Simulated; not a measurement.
# GaGeO: a trial structure relaxed, part 3 of 3

The task: take a trial cell of GaGeO to zero force and stress.

DFT PBE, scalar-relativistic, plane waves, PAW. Earlier steps stand in the parts before.

### 5 Changing settings: xc rpbe, occupations.method tetrahedron_uncorrected, ecutwfc left out, width left out

input.yaml reads:

```yaml
crystal:
  lattice:
    - [4.2424596815, 0.0, 0.0]
    - [-2.1212298407, 3.6740778587, 0.0]
    - [0.0, 0.0, 2.9873730714]
  atoms:
    - { symbol: Ga, position: [0.3333333333, 0.6666666667, 0.0] }
    - { symbol: Ge, position: [0.6666666667, 0.3333333333, 0.0] }
    - { symbol: O, position: [0.0, 0.0, 0.5] }
kpoints:
  mp_grid: { grid: [12, 12, 16] }
hamiltonian:
  xc: rpbe
scf:
  occupations: { method: tetrahedron_uncorrected }
output:
  forces: true
  eigenvalues: true
  stress: true
relax:
  adjacent_minimum: "off"
  f_tol: 0.01
  max_steps: 80
  cell: { stress_tol: 0.05 }
```

On the command line:

```sh
$ dft run input.yaml --threads 1 --pin off --max-ram 2560MiB --backend cpu --events-out ev --progress --plain --runs-dir out
```

Log, cut to the lines that bear on the results:

```text
Warning: relax: with tetrahedron occupations the Hellmann–Feynman forces and the energy need not agree along the walk (scf.occupations.method in the input reference, under Limitations); prefer a smearing scheme for the relaxation and re-run the relaxed geometry with tetrahedron [...]
Warning: RAYON_NUM_THREADS=1 ignored (pool sized by the plan → 1); use --threads N
[...]
Pseudopotentials: kind: paw
Pseudopotential: Ga, paw, valence charge 13, recommended cutoff 420 eV (normal), Ga.paw
Pseudopotential: Ge, paw, valence charge 14, recommended cutoff 420 eV (normal), Ge.paw
[...]
  F+E_penalty+E_count = -8654.90166673 eV   max|allowed force component| = 1.634e-16 eV/Å   (the final SCF, on the basis selected at the relaxed cell)
  cell:  # Å, volume = 48.9909 Å³
    - [4.261379569502354, -2.8996342093834876e-11, -3.708772481054209e-18]
    - [-2.1306897847260657, 3.6904629623715315, 1.854386240505245e-18]
    - [-2.611571557457628e-18, -3.838156469705094e-33, 3.1151881035043676]
  atoms:
    - { symbol: Ga, position: [0.3333333333333333, 0.6666666666666666, 3.101325866989448e-34] }
    - { symbol: Ge, position: [0.6666666666666667, 0.3333333333333333, -1.925929944387236e-34] }
    - { symbol: O, position: [9.62964972193618e-34, 1.1474026458288922e-33, 0.5000000000000001] }
```

Run time: 73 s. Hardware: 1 thread of Intel Xeon 6975P-C (Granite Rapids), shared host; peak memory 0.54 GiB.

```csv
run,ending,energy change,pressure (GPa),gap (eV),force (eV/Å),cycles,time
step 4,converged,-,0.0,0.00,0.00,-,43 s
variant,converged,not comparable,0.0,0.00,0.00,62,73 s
```

A change of functional puts the total energy on another scale; the final volume goes from 46.75 to 48.99 Å³. The smearing changed too.

### 6 Summary of results

This closing draws on all 3 parts. Changes of volume or cell count from the first structure of part 1.

```
                                                              quantity                                                                       value
                                symmetry at the end (tolerance 0.05 Å)                                                 space group P-6m2 (No. 187)
                                                     conventional cell  a = 4.227 Å, b = 4.227 Å, c = 3.021 Å, α = 90.00°, β = 90.00°, γ = 120.00°
                                                                volume                                                               15.58 Å³/atom
energy over the elements (uncorrected; H, N, O, F and Cl as molecules)                                                               +0.36 eV/atom
                                                       gap on the mesh                                                                none (metal)
```

**Reading.** The space group P-6m2 (No. 187) is kept, and the volume per atom grows by 9.3 % from the first guess. The formation energy is positive, so the separate elements lie lower. No finished test with a distortion of lower symmetry is shown, so the end may be a saddle point. Spin polarisation is off in the runs that give these values; a magnetic solution could lie lower.
